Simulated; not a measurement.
# Sr2CrWO6: the cost of one run

Method: DFT PBE+U (U_eff = 3.7 eV on Cr 3d), scalar-relativistic, plane waves, PAW.

**1. The system as given**

The structure is cubic, space group Fm-3m (No. 225). Conventional cell: a = 7.910 Å, b = 7.910 Å, c = 7.910 Å, α = 90.00°, β = 90.00°, γ = 90.00°. Around Sr (site symmetry -43m) lie 12 O at 2.80 Å. Cr (site symmetry m-3m) has 6 O at 1.99 Å as nearest neighbours. Around W (site symmetry m-3m) lie 6 O at 1.96 Å. O (site symmetry 4mm) is surrounded by 1 W at 1.96 Å and 1 Cr at 1.99 Å and 4 Sr at 2.80 Å.

Structure file:

```
CELL_PARAMETERS angstrom
0.00000 3.95521 3.95521
3.95521 0.00000 3.95521
3.95521 3.95521 0.00000
ATOMIC_POSITIONS crystal
Sr 0.25000 0.25000 0.25000
Sr 0.75000 0.75000 0.75000
Cr 0.00000 0.00000 0.00000
W 0.50000 0.50000 0.50000
O 0.74822 0.25178 0.25178
O 0.25178 0.74822 0.74822
O 0.25178 0.74822 0.25178
O 0.74822 0.25178 0.74822
O 0.25178 0.25178 0.74822
O 0.74822 0.74822 0.25178
```

This cell comes from an earlier session at PBE+U (U_eff = 3.7 eV on Cr 3d): 12.375 Å³/atom at 0.02 GPa, on a 6×6×6 mesh.

**2. Coarse mesh, to find the state of the open shells**

input.yaml reads:

```yaml
crystal:
  lattice:
    - [0.0, 3.9552091369, -3.9552091369]
    - [0.0, 3.9552091369, 3.9552091369]
    - [7.9104182738, 0.0, 0.0]
  atoms:
    - { symbol: Sr, position: [0.0, 0.5, 0.25] }
    - { symbol: Sr, position: [0.0, 1.5, 0.75] }
    - { symbol: Cr, position: [0.0, 0.0, 0.0], spin: 4.0 }
    - { symbol: W, position: [0.0, 1.0, 0.5] }
    - { symbol: O, position: [0.0, 1.0, 0.2517842393] }
    - { symbol: O, position: [0.0, 1.0, 0.7482157607] }
    - { symbol: O, position: [-0.2482157607, 0.7517842393, 0.5] }
    - { symbol: O, position: [0.2482157607, 1.2482157607, 0.5] }
    - { symbol: O, position: [0.2482157607, 0.7517842393, 0.5] }
    - { symbol: O, position: [-0.2482157607, 1.2482157607, 0.5] }
    - { symbol: Sr, position: [0.5, 1.0, 0.75] }
    - { symbol: Sr, position: [0.5, 2.0, 1.25] }
    - { symbol: Cr, position: [0.5, 0.5, 0.5], spin: 4.0 }
    - { symbol: W, position: [0.5, 1.5, 1.0] }
    - { symbol: O, position: [0.5, 1.5, 0.7517842393] }
    - { symbol: O, position: [0.5, 1.5, 1.2482157607] }
    - { symbol: O, position: [0.2517842393, 1.2517842393, 1.0] }
    - { symbol: O, position: [0.7482157607, 1.7482157607, 1.0] }
    - { symbol: O, position: [0.7482157607, 1.2517842393, 1.0] }
    - { symbol: O, position: [0.2517842393, 1.7482157607, 1.0] }
basis:
  ecutwfc: 420
  ecutrho_ratio: 4
kpoints:
  mp_grid: { grid: [3, 3, 2] }
hamiltonian:
  xc: pbe
  hubbard: { sites: [{ species: Cr, l: d, u_eff: 3.7 }] }
scf:
  occupations: { method: gaussian, width: 0.05 }
output:
  forces: true
  stress: true
  eigenvalues: true
  populations: true
  hubbard: { sites: [{ species: Cr, l: d }] }
magnetization:
  spin_polarized: true
```

Command:

```sh
> dft run input.yaml --threads 4 --pin off --max-ram 10240MiB --backend cpu --events-out ev --progress --plain --runs-dir out
```

Q: Estimate wall time and peak memory on 4 threads of Intel Xeon at 2.70GHz, shared host.

About 21 s, with a peak of 1.2 GiB.
